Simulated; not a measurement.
# PaH2 (ThH2 type): the equilibrium volume

At what volume is PaH2 (ThH2 type) free of pressure? The start comes from a prototype table, not from a measured structure.

Method: DFT PBE, scalar-relativistic, plane waves, PAW.

1 further run of the same task is left out (for a known fault of the program).

### 1 The starting structure

It takes space group I4/mmm (No. 139, tetragonal). Conventional cell: a = 4.152 Å, b = 4.152 Å, c = 5.094 Å, α = 90.00°, β = 90.00°, γ = 90.00°. Around Pa (site symmetry 4/mmm) lie 8 H at 2.44 Å. H (site symmetry -4m2) has 4 Pa at 2.44 Å as nearest neighbours.

Structure file:

```xyz
3
Lattice="-2.0760 2.0760 2.5469 2.0760 -2.0760 2.5469 2.0760 2.0760 -2.5469" Properties=species:S:1:pos:R:3 pbc="T T T"
Pa    0.0000    0.0000    0.0000
H     0.0000    2.0760    1.2734
H     2.0760    0.0000    1.2734
```

Starting moments: Pa 2.00 μB.

### 2 The first run (PBE, 6×6×6 mesh)

input.yaml reads:

```yaml
crystal:
  lattice:
    - [-2.0759648222, 2.0759648222, 2.5468544039]
    - [2.0759648222, -2.0759648222, 2.5468544039]
    - [2.0759648222, 2.0759648222, -2.5468544039]
  atoms:
    - { symbol: Pa, position: [0.0, 0.0, 0.0], spin: 2.0 }
    - { symbol: H, position: [0.75, 0.25, 0.5] }
    - { symbol: H, position: [0.25, 0.75, 0.5] }
basis:
  ecutwfc: 420
  ecutrho_ratio: 4
kpoints:
  mp_grid: { grid: [6, 6, 6] }
hamiltonian:
  xc: pbe
scf:
  occupations: { method: gaussian, width: 0.05 }
output:
  forces: true
  stress: true
  eigenvalues: true
  populations: true
magnetization:
  spin_polarized: true
```

Command:

```console
$ dft run input.yaml --threads 2 --pin off --max-ram 3072MiB --backend cpu --events-out ev --progress --plain --runs-dir out
```

The runs that follow: Shape and atoms relaxed at this volume (PBE, 6×6×6 mesh); A step to a new volume, shape and atoms relaxed (PBE, 6×6×6 mesh); A step to a new volume, shape and atoms relaxed (PBE, 6×6×6 mesh); Next volume: 12.547 Å³/atom, shape and atoms relaxed (PBE, 6×6×6 mesh); A step to a new volume, shape and atoms relaxed (PBE, 6×6×6 mesh); A step to a new volume, shape and atoms relaxed (PBE, 6×6×6 mesh); Next volume: 11.181 Å³/atom, shape and atoms relaxed (PBE, 6×6×6 mesh); The same volume on a finer mesh, shape and atoms relaxed; A step to a new volume, shape and atoms relaxed.

What does the calculation give? Wanted: volume; pressure; conventional cell; gap on the mesh.

The runs gave:

```
         quantity                                                                      value
           volume                                                             11.225 Å³/atom
         pressure                                                                  -0.12 GPa
conventional cell  a = 4.031 Å, b = 4.031 Å, c = 4.144 Å, α = 90.00°, β = 90.00°, γ = 90.00°
  gap on the mesh                                                               none (metal)
```

**Reading.** Over the 10 runs shown the cell moved from 14.63 to 11.23 Å³/atom, a change of -23.3 %, where the pressure is zero within 0.12 GPa. The largest moment went from 0.87 to 0.00 μB on the way, so the electronic state changed with volume. Spin–orbit coupling is left out, though the cell holds Pa; in elements this heavy it can shift levels and gaps by tenths of an eV. A run loses the moments it was seeded with; other starts can end magnetic.

Wall time of the runs with 3 atoms in the input: PBE single point, 3 s; PBE fixed-volume relaxation (9 runs), 3.9 to 17 s each. They ran on 2 threads of Arm Neoverse V2. The times give a sense of scale, and aren't a controlled comparison. The hosts were shared, and the program was a development build.
